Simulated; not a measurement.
# BH6NO2Si: vertical spin-state energies

Which spin state of BH6NO2Si lies lowest at this geometry? The task is vertical spin-state energies, for BH6NO2Si. SMILES: NB(O)O[SiH3].

Computed with an electronic-structure code through its Python package. Level of theory: Hartree-Fock/STO-3G.

### Step 1. The system

Bond lengths: N1–B2 1.554 Å, B2–O3 1.466 Å, B2–O4 1.419 Å, O4–Si5 1.710 Å, N1–H6 1.007 Å, N1–H7 1.019 Å, O3–H8 0.962 Å, Si5–H9 1.467 Å, Si5–H10 1.512 Å, Si5–H11 1.456 Å. Angles: N1–B2–O3 121.3°, N1–B2–O4 117.3°, O3–B2–O4 121.4°, B2–N1–H6 107.9°, B2–N1–H7 108.7°, H6–N1–H7 112.7°, B2–O3–H8 105.0°, B2–O4–Si5 108.8°, O4–Si5–H9 108.4°, O4–Si5–H10 110.4°, O4–Si5–H11 111.8°, H9–Si5–H10 107.2°, H9–Si5–H11 111.4°, H10–Si5–H11 107.6°.

Input file bh6no2si.xyz:

```xyz
11

N     1.20610    1.27780   -0.66140
B    -0.19270    0.87500   -0.11700
O    -0.82900    1.61870    0.97490
O    -0.83530   -0.23080   -0.73140
Si   -0.42150   -1.65310    0.12350
H     1.41440    0.68430   -1.44750
H     1.88750    1.18800    0.09100
H    -1.29000    2.34580    0.54470
H     1.03420   -1.82510    0.06000
H    -0.79140   -1.51770    1.58370
H    -1.11680   -2.81980   -0.39990
```

### Step 2. The code

Input file spin.py:

```python
# -*- coding: utf-8 -*-
'''Gap between spin states of BH6NO2Si at one geometry.'''

import dft as az


def main():
    system = az.Crystal.molecule_from_extxyz('bh6no2si.xyz')

    job = system.calculation()
    job = job.basis(gaussian='STO-3G')
    job = job.functional('hf')
    found = {}
    for unpaired in [0, 2, 4]:
        rep = job.spin('collinear', total=unpaired).run().report
        s = unpaired / 2
        found[unpaired] = rep['free_energy_ev']
        print(f'2S+1 = {unpaired + 1}: E = {found[unpaired]:.5f} eV, <S^2> = {abs(rep["mean_field"]["state"]["spin_squared"]):.3f} (pure state {s * (s + 1):.2f})')
    lowest = min(found, key=found.get)
    for unpaired, e in found.items():
        print(f'multiplicity {unpaired + 1}: {(e - found[lowest]):.3f} eV above the lowest')


if __name__ == '__main__':
    main()
```

### Step 3. What the engine is handed

The engine receives this input (first run):

```yaml
crystal:
  periodic: [false, false, false]
  atoms:
    - { symbol: "N", position_ang: [1.2061, 1.2778, -0.6614] }
    - { symbol: B, position_ang: [-0.1927, 0.875, -0.117] }
    - { symbol: O, position_ang: [-0.829, 1.6187, 0.9749] }
    - { symbol: O, position_ang: [-0.8353, -0.2308, -0.7314] }
    - { symbol: Si, position_ang: [-0.4215, -1.6531, 0.1235] }
    - { symbol: H, position_ang: [1.4144, 0.6843, -1.4475] }
    - { symbol: H, position_ang: [1.8875, 1.188, 0.091] }
    - { symbol: H, position_ang: [-1.29, 2.3458, 0.5447] }
    - { symbol: H, position_ang: [1.0342, -1.8251, 0.06] }
    - { symbol: H, position_ang: [-0.7914, -1.5177, 1.5837] }
    - { symbol: H, position_ang: [-1.1168, -2.8198, -0.3999] }
basis:
  gaussian:
    orbitals: STO-3G
hamiltonian:
  xc: hf
magnetization:
  spin_polarized: true
  initial_magnetization: 0.0
```

### Step 4. Launch

On the command line:

```
> python spin.py
```

Log:

```text
2S+1 = 1: E = -14013.79084 eV, <S^2> = 0.000 (pure state 0.00)
2S+1 = 3: E = -14007.89403 eV, <S^2> = 2.012 (pure state 2.00)
2S+1 = 5: E = -13999.86425 eV, <S^2> = 6.011 (pure state 6.00)
multiplicity 1: 0.000 eV above the lowest
multiplicity 3: 5.897 eV above the lowest
multiplicity 5: 13.927 eV above the lowest
```

Run time: 2.1 s. Hardware: 1 thread of Arm Neoverse V2, shared host; peak memory 0.15 GiB.

### Step 5. What changed from run to run

The engine's inputs for the other runs:

Run 2, against run 1:

```diff
@@ -22 +22 @@
-  initial_magnetization: 0.0
+  initial_magnetization: 2.0
```

Run 3, against run 1:

```diff
@@ -22 +22 @@
-  initial_magnetization: 0.0
+  initial_magnetization: 4.0
```

### Step 6. Run by run

The 3 runs, in the order started:

```tsv
run	2S+1	energy from run 1 (eV)	<S²>	SCF cycles	CPU time (s)
1	1	0.0000	0.00	10	0.24
2	3	5.8968	2.01	120	0.8
3	5	13.9266	6.01	106	0.75
```

### Step 7. Outcome

| quantity | value |
| --- | --- |
| runs compared | 3 |
| lowest | run 1 (2S+1 = 1) |
| next above it by | 5.897 eV |

In order: multiplicity 1 (+0.00 eV), multiplicity 3 (+5.90 eV) and multiplicity 5 (+13.93 eV), all at the one geometry. The geometry is a force-field or estimated start, not a minimum of this method, and the basis set is short of its limit. All parts are taken at fixed geometry, without zero-point energy.
